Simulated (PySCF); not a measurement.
# C4H3BrS (3-Bromothiophene): the cost of one run

Computed with PySCF 2.14.0 and routines of our own; the level stands in each step. Atoms count from 0.

### Step 1. The starting structure

9 atoms, charge 0, multiplicity 1; geometry from: GFN2-xTB.

### Step 2. Relaxing the molecule at PBE0-D3(BJ)/def2-SVP

The job: settings as JSON, then the geometry in Å.

```
{"job": {"xc": "PBE0", "basis": "def2-SVP", "d3": "d3bj", "grid": 1, "maxiter": 30, "shake": 0.01, "kind": "geom"}, "charge": 0, "multiplicity": 1}
Br     2.417670    -1.351510    -0.391570
C      0.827800    -0.304530    -0.114780
C     -0.485440    -0.864900    -0.128870
C     -1.381370     0.079260     0.104560
S     -0.746640     1.638290     0.322280
C      0.843750     1.043410     0.115990
H     -0.648620    -1.907750    -0.288490
H     -2.461120    -0.048390     0.154290
H      1.691770     1.698970     0.192860
```

On the command line:

```
OMP_NUM_THREADS=1 python heavy_run.py task.json out
```

One launch serves the whole session: the jobs run in the order shown.

**Question.** How long does this first job take on 1 thread of Intel Xeon 6975P-C, shared host, and how much memory does it need?

About 34 s, with a peak of 0.51 GiB.
